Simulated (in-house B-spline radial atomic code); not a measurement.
# Es⁹⁺: excited configurations in jj coupling

Wanted: excitation energies of Es⁹⁺ as differences of total energies (ΔSCF).

Method: Dirac-Hartree-Fock, average of configuration, Fermi nucleus, basis-set limit. Code: in-house B-spline radial atomic code version 1.

## Step 1: The system

- element: einsteinium (Z = 99)
- charge: +9
- electrons: 90
- configuration: 1s2 2s2 2p6 3s2 3p6 3d10 4s2 4p6 4d10 4f14 5s2 5p6 5d10 5f-4 6s2 6p6
- Hamiltonian: Dirac-Coulomb
- nucleus: Fermi, rms radius 5.850 fm

In configurations, a minus sign after the shell means j = l − 1/2 and a plus sign j = l + 1/2; the count of electrons follows.

Input settings:

```ini
Z = 99
electrons = 90.0
configuration = 1s2 2s2 2p6 3s2 3p6 3d10 4s2 4p6 4d10 4f14 5s2 5p6 5d10 5f-4 6s2 6p6
hamiltonian = dirac
method = hf
spin_polarised = False
nucleus = fermi
rms_radius = 5.850476623640732
mass_number = 252
atomic_mass = 252.082979173
speed_of_light = 137.035999084
```

This reference run was done before. Its total energy is -33932.857657 hartree, and its levels are (the highest eight at most):

```tsv
orbital	occupation	energy (eV)	<r> (bohr)
5p1/2	2	-533.34	0.5964
5p3/2	4	-437.30	0.6686
5d3/2	4	-315.51	0.7270
5d5/2	6	-294.39	0.7492
6s1/2	2	-205.84	1.174
6p1/2	2	-174.80	1.244
5f5/2	4	-160.74	0.9094
6p3/2	4	-150.87	1.396
```

## Step 2: Run with 1s2 2s2 2p6 3s2 3p6 3d10 4s2 4p6 4d10 4f-6 4f+7 5s2 5p6 5d10 5f-3 5f+1 6s2 6p6 10g+1

Settings: those of step 1 with these lines changed.

```diff
@@ -2,3 +2,3 @@
 electrons = 90.0
-configuration = 1s2 2s2 2p6 3s2 3p6 3d10 4s2 4p6 4d10 4f14 5s2 5p6 5d10 5f-4 6s2 6p6
+configuration = 1s2 2s2 2p6 3s2 3p6 3d10 4s2 4p6 4d10 4f-6 4f+7 5s2 5p6 5d10 5f-3 5f+1 6s2 6p6 10g+1
 hamiltonian = dirac
```

Results of the run (chosen fields of its result record, rounded):

```text
{
  "status": "converged",
  "iterations": 10,
  "energy [hartree]": {"total": -33906.8137028, "kinetic": 43324.6554277, "nuclear": -88567.8911321, "coulomb": 11857.946921, "exact_exchange": -521.524919424},
  "breit [hartree]": {"gaunt": 55.16122, "retardation": -5.76272, "frequency_dependence": -1.439408},
  "qed [hartree]": {"self_energy": 47.01705, "uehling": -13.21538, "wichmann_kroll": 0.7601965},
  "recoil [hartree]": 0.04034192,
  "total_with_corrections [hartree]": -33824.2524005,
  "orbitals [hartree, bohr; first row names the columns]": [
    ["name", "occ", "eps", "<r>"],
    ["1s1/2", 2.0, -5133.0623, 0.012201],
    ["2s1/2", 2.0, -1000.3298, 0.050303],
    ["2p1/2", 2.0, -966.48413, 0.040315],
    ["2p3/2", 4.0, -762.40863, 0.051512],
    ["3s1/2", 2.0, -267.72304, 0.13136],
    ["3p1/2", 2.0, -252.28179, 0.12295],
    ["3p3/2", 4.0, -203.86617, 0.14286],
    ["3d3/2", 4.0, -180.01822, 0.12287],
    ["3d5/2", 6.0, -170.62737, 0.12857],
    ["4s1/2", 2.0, -78.428159, 0.28289],
    ["4p1/2", 2.0, -71.279332, 0.28005],
    ["4p3/2", 4.0, -57.892509, 0.31678],
    ["4d3/2", 4.0, -46.651489, 0.31059],
    ["4d5/2", 6.0, -44.138385, 0.32133],
    ["4f5/2", 6.0, -29.427557, 0.30388],
    ["4f7/2", 7.0, -28.692634, 0.30909],
    ["5s1/2", 2.0, -23.796632, 0.57321],
    ["5p1/2", 2.0, -20.75316, 0.5898],
    ["5p3/2", 4.0, -17.157011, 0.66068],
    ["5d3/2", 4.0, -12.554875, 0.71367],
    ["5d5/2", 6.0, -11.846427, 0.73616],
    ["5f5/2", 3.0, -6.7734274, 0.87354],
    ["5f7/2", 1.0, -6.6197797, 0.8896],
    ["6s1/2", 2.0, -8.2727751, 1.1488],
    ["6p1/2", 2.0, -7.0798057, 1.2135],
    ["6p3/2", 4.0, -6.1595631, 1.3555],
    ["10g9/2", 1.0, -0.54900283, 12.554]
  ],
  "sum_r [bohr^k]": {"-1": 894.8943, "1": 50.75568, "2": 210.028},
  "energy_minus_base [hartree]": 26.0439546,
  "energy_minus_base_with_corrections [hartree]": 26.0611517
}
```

Wall time 1.9 s (1 thread, shared host).

energy_minus_base is the energy less that of the reference run.

## Step 3: 1s2 2s2 2p6 3s2 3p6 3d10 4s2 4p6 4d10 4f14 5s2 5p6 5d-3 5d+6 5f-2 5f+2 6s2 6p6 7s1

Input settings:

```ini
Z = 99
electrons = 90.0
configuration = 1s2 2s2 2p6 3s2 3p6 3d10 4s2 4p6 4d10 4f14 5s2 5p6 5d-3 5d+6 5f-2 5f+2 6s2 6p6 7s1
hamiltonian = dirac
method = hf
spin_polarised = False
nucleus = fermi
rms_radius = 5.850476623640732
mass_number = 252
atomic_mass = 252.082979173
speed_of_light = 137.035999084
```

Result record:

```text
{
  "status": "converged",
  "iterations": 10,
  "energy [hartree]": {"total": -33924.8393026, "kinetic": 43338.6156542, "nuclear": -88686.6828278, "coulomb": 11946.7680098, "exact_exchange": -523.540138791},
  "breit [hartree]": {"gaunt": 55.13474, "retardation": -5.759157, "frequency_dependence": -1.438699},
  "qed [hartree]": {"self_energy": 47.01576, "uehling": -13.21536, "wichmann_kroll": 0.7601899},
  "recoil [hartree]": 0.0403333,
  "total_with_corrections [hartree]": -33842.3014967,
  "orbitals [hartree, bohr; first row names the columns]": [
    ["name", "occ", "eps", "<r>"],
    ["1s1/2", 2.0, -5131.8546, 0.012201],
    ["2s1/2", 2.0, -999.03988, 0.0503],
    ["2p1/2", 2.0, -965.20641, 0.040312],
    ["2p3/2", 4.0, -761.11805, 0.051508],
    ["3s1/2", 2.0, -266.31641, 0.13137],
    ["3p1/2", 2.0, -250.85307, 0.12294],
    ["3p3/2", 4.0, -202.4878, 0.14289],
    ["3d3/2", 4.0, -178.56876, 0.12287],
    ["3d5/2", 6.0, -169.28094, 0.12862],
    ["4s1/2", 2.0, -77.268348, 0.28352],
    ["4p1/2", 2.0, -70.073461, 0.28082],
    ["4p3/2", 4.0, -56.844961, 0.31781],
    ["4d3/2", 4.0, -45.506205, 0.31238],
    ["4d5/2", 6.0, -43.152771, 0.32277],
    ["4f5/2", 6.0, -28.234345, 0.30635],
    ["4f7/2", 8.0, -27.588186, 0.31161],
    ["5s1/2", 2.0, -23.134225, 0.57645],
    ["5p1/2", 2.0, -19.997206, 0.59316],
    ["5p3/2", 4.0, -16.604037, 0.66564],
    ["5d3/2", 3.0, -11.950472, 0.71999],
    ["5d5/2", 6.0, -11.385144, 0.74324],
    ["5f5/2", 2.0, -6.2337485, 0.89231],
    ["5f7/2", 2.0, -6.1933088, 0.90196],
    ["6s1/2", 2.0, -7.8822087, 1.1556],
    ["6p1/2", 2.0, -6.6700008, 1.2261],
    ["6p3/2", 4.0, -5.7935302, 1.3696],
    ["7s1/2", 1.0, -3.5962477, 2.1597]
  ],
  "sum_r [bohr^k]": {"-1": 896.0943, "1": 40.28343, "2": 36.40791},
  "energy_minus_base [hartree]": 8.01835487,
  "energy_minus_base_with_corrections [hartree]": 8.01205553
}
```

Run time: 1.6 s. Hardware: 1 thread, shared host.

## Step 4: Run with 1s2 2s2 2p6 3s2 3p6 3d10 4s2 4p6 4d10 4f-5 4f+8 5s2 5p6 5d10 5f-1 5f+3 6s2 6p6 8s1

Input settings:

```ini
Z = 99
electrons = 90.0
configuration = 1s2 2s2 2p6 3s2 3p6 3d10 4s2 4p6 4d10 4f-5 4f+8 5s2 5p6 5d10 5f-1 5f+3 6s2 6p6 8s1
hamiltonian = dirac
method = hf
spin_polarised = False
nucleus = fermi
rms_radius = 5.850476623640732
mass_number = 252
atomic_mass = 252.082979173
speed_of_light = 137.035999084
```

Result record:

```text
{
  "status": "converged",
  "iterations": 9,
  "energy [hartree]": {"total": -33907.6113704, "kinetic": 43324.4316863, "nuclear": -88584.8504218, "coulomb": 11874.1127733, "exact_exchange": -521.305408313},
  "breit [hartree]": {"gaunt": 55.14131, "retardation": -5.762985, "frequency_dependence": -1.439812},
  "qed [hartree]": {"self_energy": 47.02222, "uehling": -13.21604, "wichmann_kroll": 0.7602324},
  "recoil [hartree]": 0.04034671,
  "total_with_corrections [hartree]": -33825.066104,
  "orbitals [hartree, bohr; first row names the columns]": [
    ["name", "occ", "eps", "<r>"],
    ["1s1/2", 2.0, -5132.8992, 0.012201],
    ["2s1/2", 2.0, -1000.1739, 0.050303],
    ["2p1/2", 2.0, -966.32447, 0.040315],
    ["2p3/2", 4.0, -762.25433, 0.051512],
    ["3s1/2", 2.0, -267.56134, 0.13136],
    ["3p1/2", 2.0, -252.0596, 0.12292],
    ["3p3/2", 4.0, -203.74049, 0.14287],
    ["3d3/2", 4.0, -179.73784, 0.1228],
    ["3d5/2", 6.0, -170.54967, 0.12861],
    ["4s1/2", 2.0, -78.243917, 0.28287],
    ["4p1/2", 2.0, -71.005689, 0.28006],
    ["4p3/2", 4.0, -57.741612, 0.31673],
    ["4d3/2", 4.0, -46.309359, 0.31067],
    ["4d5/2", 6.0, -44.048931, 0.3212],
    ["4f5/2", 5.0, -29.154591, 0.30394],
    ["4f7/2", 8.0, -28.56835, 0.30889],
    ["5s1/2", 2.0, -23.600315, 0.57306],
    ["5p1/2", 2.0, -20.489533, 0.58925],
    ["5p3/2", 4.0, -16.992294, 0.66075],
    ["5d3/2", 4.0, -12.212807, 0.71303],
    ["5d5/2", 6.0, -11.738444, 0.73614],
    ["5f5/2", 1.0, -6.5176049, 0.87625],
    ["5f7/2", 3.0, -6.4544963, 0.88697],
    ["6s1/2", 2.0, -8.0721981, 1.1483],
    ["6p1/2", 2.0, -6.8495177, 1.2164],
    ["6p3/2", 4.0, -5.9669652, 1.3555],
    ["8s1/2", 1.0, -2.1986991, 3.4767]
  ],
  "sum_r [bohr^k]": {"-1": 895.0657, "1": 41.71, "2": 44.5075},
  "energy_minus_base [hartree]": 25.246287,
  "energy_minus_base_with_corrections [hartree]": 25.2474482
}
```

Wall time 1.6 s (1 thread, shared host).

Radial density 4πr²n(r) and radial functions P(r) = rR(r):

```tsv
r (bohr)	4πr²n	4f7/2	5f7/2	8s1/2
0.00166	61.38	0.0000	0.0000	0.0469
0.00266	97.01	0.0000	0.0000	0.0566
0.00424	135.7	0.0000	0.0000	0.0613
0.00677	159.7	0.0001	0.0001	0.0535
0.0108	152.2	0.0007	0.0003	0.0232
0.0173	139.8	0.0037	0.0017	-0.0330
0.0276	175.3	0.0184	0.0083	-0.0857
0.0441	189.6	0.0816	0.0366	-0.0609
0.0704	160.3	0.2991	0.1329	0.0716
0.113	191.1	0.8462	0.3649	0.1049
0.180	122.4	1.6169	0.6310	-0.1227
0.287	135.9	1.8601	0.4512	-0.0648
0.459	55.42	1.0785	-0.4705	0.2403
0.733	38.99	0.2476	-1.1814	-0.1961
1.17	15.57	0.0165	-0.8206	-0.1164
1.87	2.672	0.0003	-0.2025	0.4574
2.99	0.2861	0.0000	-0.0115	-0.5170
4.77	0.1724	0.0000	-0.0001	-0.4152
7.62	0.0002669	0.0000	0.0000	-0.0163
12.2	4.150e-11	0.0000	0.0000	0.0000
```

On the record's full grid the radial density has clear maxima near r = 0.0086, 0.035, 0.11, 0.29, 3.8 bohr.

## Step 5: 1s2 2s2 2p6 3s2 3p6 3d10 4s2 4p6 4d10 4f14 5s2 5p6 5d-3 5d+6 5f-4 6s2 6p6 10g-1

Input settings:

```ini
Z = 99
electrons = 90.0
configuration = 1s2 2s2 2p6 3s2 3p6 3d10 4s2 4p6 4d10 4f14 5s2 5p6 5d-3 5d+6 5f-4 6s2 6p6 10g-1
hamiltonian = dirac
method = hf
spin_polarised = False
nucleus = fermi
rms_radius = 5.850476623640732
mass_number = 252
atomic_mass = 252.082979173
speed_of_light = 137.035999084
```

Result record:

```text
{
  "status": "converged",
  "iterations": 10,
  "energy [hartree]": {"total": -33921.9319148, "kinetic": 43335.0196563, "nuclear": -88647.5781762, "coulomb": 11914.8665811, "exact_exchange": -524.239976037},
  "breit [hartree]": {"gaunt": 55.13718, "retardation": -5.758707, "frequency_dependence": -1.438757},
  "qed [hartree]": {"self_energy": 47.01085, "uehling": -13.21409, "wichmann_kroll": 0.760122},
  "recoil [hartree]": 0.04033875,
  "total_with_corrections [hartree]": -33839.3949823,
  "orbitals [hartree, bohr; first row names the columns]": [
    ["name", "occ", "eps", "<r>"],
    ["1s1/2", 2.0, -5132.2349, 0.012201],
    ["2s1/2", 2.0, -999.41204, 0.0503],
    ["2p1/2", 2.0, -965.58151, 0.040312],
    ["2p3/2", 4.0, -761.49098, 0.051507],
    ["3s1/2", 2.0, -266.68564, 0.13137],
    ["3p1/2", 2.0, -251.23787, 0.12295],
    ["3p3/2", 4.0, -202.85032, 0.14289],
    ["3d3/2", 4.0, -178.96619, 0.12288],
    ["3d5/2", 6.0, -169.63331, 0.12861],
    ["4s1/2", 2.0, -77.635802, 0.28353],
    ["4p1/2", 2.0, -70.449626, 0.2808],
    ["4p3/2", 4.0, -57.211701, 0.31779],
    ["4d3/2", 4.0, -45.88451, 0.31239],
    ["4d5/2", 6.0, -43.516234, 0.32273],
    ["4f5/2", 6.0, -28.639073, 0.30621],
    ["4f7/2", 8.0, -27.932306, 0.31169],
    ["5s1/2", 2.0, -23.496213, 0.57653],
    ["5p1/2", 2.0, -20.415712, 0.59374],
    ["5p3/2", 4.0, -16.937937, 0.66522],
    ["5d3/2", 3.0, -12.443359, 0.72071],
    ["5d5/2", 6.0, -11.664015, 0.74254],
    ["5f5/2", 4.0, -6.6313604, 0.89006],
    ["6s1/2", 2.0, -8.2277391, 1.1547],
    ["6p1/2", 2.0, -7.0468162, 1.2201],
    ["6p3/2", 4.0, -6.1273686, 1.3622],
    ["10g7/2", 1.0, -0.55181021, 12.505]
  ],
  "sum_r [bohr^k]": {"-1": 895.6992, "1": 50.55412, "2": 208.3565},
  "energy_minus_base [hartree]": 10.9257426,
  "energy_minus_base_with_corrections [hartree]": 10.91857
}
```

Run time: 1.8 s. Hardware: 1 thread, shared host.

## Step 6: Run with 1s2 2s2 2p6 3s2 3p6 3d10 4s2 4p6 4d10 4f14 5s2 5p6 5d-3 5d+6 5f-2 5f+2 6s2 6p6 7f+1

Input settings:

```ini
Z = 99
electrons = 90.0
configuration = 1s2 2s2 2p6 3s2 3p6 3d10 4s2 4p6 4d10 4f14 5s2 5p6 5d-3 5d+6 5f-2 5f+2 6s2 6p6 7f+1
hamiltonian = dirac
method = hf
spin_polarised = False
nucleus = fermi
rms_radius = 5.850476623640732
mass_number = 252
atomic_mass = 252.082979173
speed_of_light = 137.035999084
```

Result record:

```text
{
  "status": "converged",
  "iterations": 10,
  "energy [hartree]": {"total": -33922.9876268, "kinetic": 43335.6749978, "nuclear": -88665.9501105, "coulomb": 11930.7432657, "exact_exchange": -523.455779739},
  "breit [hartree]": {"gaunt": 55.13145, "retardation": -5.758807, "frequency_dependence": -1.438843},
  "qed [hartree]": {"self_energy": 47.01149, "uehling": -13.21409, "wichmann_kroll": 0.7601218},
  "recoil [hartree]": 0.04033489,
  "total_with_corrections [hartree]": -33840.4559711,
  "orbitals [hartree, bohr; first row names the columns]": [
    ["name", "occ", "eps", "<r>"],
    ["1s1/2", 2.0, -5132.0492, 0.012201],
    ["2s1/2", 2.0, -999.22613, 0.0503],
    ["2p1/2", 2.0, -965.39534, 0.040312],
    ["2p3/2", 4.0, -761.3055, 0.051507],
    ["3s1/2", 2.0, -266.49736, 0.13137],
    ["3p1/2", 2.0, -251.03566, 0.12294],
    ["3p3/2", 4.0, -202.67044, 0.14289],
    ["3d3/2", 4.0, -178.75149, 0.12287],
    ["3d5/2", 6.0, -169.46436, 0.12862],
    ["4s1/2", 2.0, -77.447366, 0.28353],
    ["4p1/2", 2.0, -70.254491, 0.28081],
    ["4p3/2", 4.0, -57.025945, 0.3178],
    ["4d3/2", 4.0, -45.687402, 0.31237],
    ["4d5/2", 6.0, -43.334186, 0.32276],
    ["4f5/2", 6.0, -28.415431, 0.30634],
    ["4f7/2", 8.0, -27.770257, 0.3116],
    ["5s1/2", 2.0, -23.30882, 0.57652],
    ["5p1/2", 2.0, -20.174565, 0.59309],
    ["5p3/2", 4.0, -16.7813, 0.66545],
    ["5d3/2", 3.0, -12.126405, 0.71975],
    ["5d5/2", 6.0, -11.562118, 0.74291],
    ["5f5/2", 2.0, -6.4069878, 0.89106],
    ["5f7/2", 2.0, -6.3689486, 0.89834],
    ["6s1/2", 2.0, -8.0388627, 1.1552],
    ["6p1/2", 2.0, -6.8317202, 1.223],
    ["6p3/2", 4.0, -5.9502882, 1.3624],
    ["7f7/2", 1.0, -1.7418634, 3.7807]
  ],
  "sum_r [bohr^k]": {"-1": 895.8848, "1": 41.8552, "2": 47.1152},
  "energy_minus_base [hartree]": 9.87003065,
  "energy_minus_base_with_corrections [hartree]": 9.85758112
}
```

Run time: 1.6 s. Hardware: 1 thread, shared host.

## Step 7: Configuration 1s2 2s2 2p6 3s2 3p6 3d10 4s2 4p6 4d10 4f14 5s2 5p6 5d10 5f-2 5f+2 6s2 6p-1 6p+4 10g-1

Input settings:

```ini
Z = 99
electrons = 90.0
configuration = 1s2 2s2 2p6 3s2 3p6 3d10 4s2 4p6 4d10 4f14 5s2 5p6 5d10 5f-2 5f+2 6s2 6p-1 6p+4 10g-1
hamiltonian = dirac
method = hf
spin_polarised = False
nucleus = fermi
rms_radius = 5.850476623640732
mass_number = 252
atomic_mass = 252.082979173
speed_of_light = 137.035999084
```

Result record:

```text
{
  "status": "converged",
  "iterations": 9,
  "energy [hartree]": {"total": -33926.7796913, "kinetic": 43336.7114258, "nuclear": -88679.6815917, "coulomb": 11940.6735233, "exact_exchange": -524.48304877},
  "breit [hartree]": {"gaunt": 55.12918, "retardation": -5.758737, "frequency_dependence": -1.438903},
  "qed [hartree]": {"self_energy": 47.00628, "uehling": -13.21268, "wichmann_kroll": 0.7600319},
  "recoil [hartree]": 0.04033437,
  "total_with_corrections [hartree]": -33844.2541898,
  "orbitals [hartree, bohr; first row names the columns]": [
    ["name", "occ", "eps", "<r>"],
    ["1s1/2", 2.0, -5131.8831, 0.012201],
    ["2s1/2", 2.0, -999.03315, 0.0503],
    ["2p1/2", 2.0, -965.2064, 0.040312],
    ["2p3/2", 4.0, -761.10892, 0.051508],
    ["3s1/2", 2.0, -266.32727, 0.13137],
    ["3p1/2", 2.0, -250.86066, 0.12295],
    ["3p3/2", 4.0, -202.50215, 0.1429],
    ["3d3/2", 4.0, -178.59002, 0.12287],
    ["3d5/2", 6.0, -169.2894, 0.12863],
    ["4s1/2", 2.0, -77.301039, 0.28356],
    ["4p1/2", 2.0, -70.111252, 0.28086],
    ["4p3/2", 4.0, -56.882597, 0.31787],
    ["4d3/2", 4.0, -45.566723, 0.31206],
    ["4d5/2", 6.0, -43.190211, 0.32288],
    ["4f5/2", 6.0, -28.280293, 0.30659],
    ["4f7/2", 8.0, -27.625639, 0.31179],
    ["5s1/2", 2.0, -23.247258, 0.57807],
    ["5p1/2", 2.0, -20.180645, 0.59631],
    ["5p3/2", 4.0, -16.742913, 0.66777],
    ["5d3/2", 4.0, -12.096541, 0.72299],
    ["5d5/2", 6.0, -11.53492, 0.7475],
    ["5f5/2", 2.0, -6.4751038, 0.8987],
    ["5f7/2", 2.0, -6.3825202, 0.91459],
    ["6s1/2", 2.0, -8.0628026, 1.1635],
    ["6p1/2", 1.0, -6.9631263, 1.23],
    ["6p3/2", 4.0, -6.0510462, 1.3743],
    ["10g7/2", 1.0, -0.54607785, 12.632]
  ],
  "sum_r [bohr^k]": {"-1": 896.0235, "1": 50.38393, "2": 211.5254},
  "energy_minus_base [hartree]": 6.07796609,
  "energy_minus_base_with_corrections [hartree]": 6.05936244
}
```

It took 1.8 s on 1 thread, shared host.

## Step 8: Energies above the reference

| net move | configuration | energy above the reference (eV) | with Breit, QED, recoil (eV) | largest <r> (bohr) |
| --- | --- | --- | --- | --- |
| 2×5f5/2, 6p1/2 → 10g7/2, 2×5f7/2 | 1s2 2s2 2p6 3s2 3p6 3d10 4s2 4p6 4d10 4f14 5s2 5p6 5d10 5f-2 5f+2 6s2 6p-1 6p+4 10g-1 | 165.39 | 164.88 | 12.6 |
| 5d3/2, 2×5f5/2 → 2×5f7/2, 7s | 1s2 2s2 2p6 3s2 3p6 3d10 4s2 4p6 4d10 4f14 5s2 5p6 5d-3 5d+6 5f-2 5f+2 6s2 6p6 7s1 | 218.19 | 218.02 | 2.16 |
| 5d3/2, 2×5f5/2 → 2×5f7/2, 7f7/2 | 1s2 2s2 2p6 3s2 3p6 3d10 4s2 4p6 4d10 4f14 5s2 5p6 5d-3 5d+6 5f-2 5f+2 6s2 6p6 7f+1 | 268.58 | 268.24 | 3.78 |
| 5d3/2 → 10g7/2 | 1s2 2s2 2p6 3s2 3p6 3d10 4s2 4p6 4d10 4f14 5s2 5p6 5d-3 5d+6 5f-4 6s2 6p6 10g-1 | 297.30 | 297.11 | 12.5 |
| 4f5/2, 3×5f5/2 → 3×5f7/2, 8s | 1s2 2s2 2p6 3s2 3p6 3d10 4s2 4p6 4d10 4f-5 4f+8 5s2 5p6 5d10 5f-1 5f+3 6s2 6p6 8s1 | 686.99 | 687.02 | 3.48 |
| 4f7/2, 5f5/2 → 10g9/2, 5f7/2 | 1s2 2s2 2p6 3s2 3p6 3d10 4s2 4p6 4d10 4f-6 4f+7 5s2 5p6 5d10 5f-3 5f+1 6s2 6p6 10g+1 | 708.69 | 709.16 | 12.6 |

**Reading.** The lowest of them is 2×5f5/2, 6p1/2 → 10g7/2, 2×5f7/2 at 165.39 eV and the highest 4f7/2, 5f5/2 → 10g9/2, 5f7/2 at 708.69 eV. 6 of them lie more than 2 % above the ionisation threshold that Koopmans' theorem gives (150.87 eV), where such states can decay by emitting an electron. Two partly filled shells share a symmetry and can mix in the average, which may lower the energy, for: 5d3/2, 2×5f5/2 → 2×5f7/2, 7f7/2; 4f5/2, 3×5f5/2 → 3×5f7/2, 8s; 4f7/2, 5f5/2 → 10g9/2, 5f7/2. These are averages over configurations, without correlation, not spectroscopic levels.
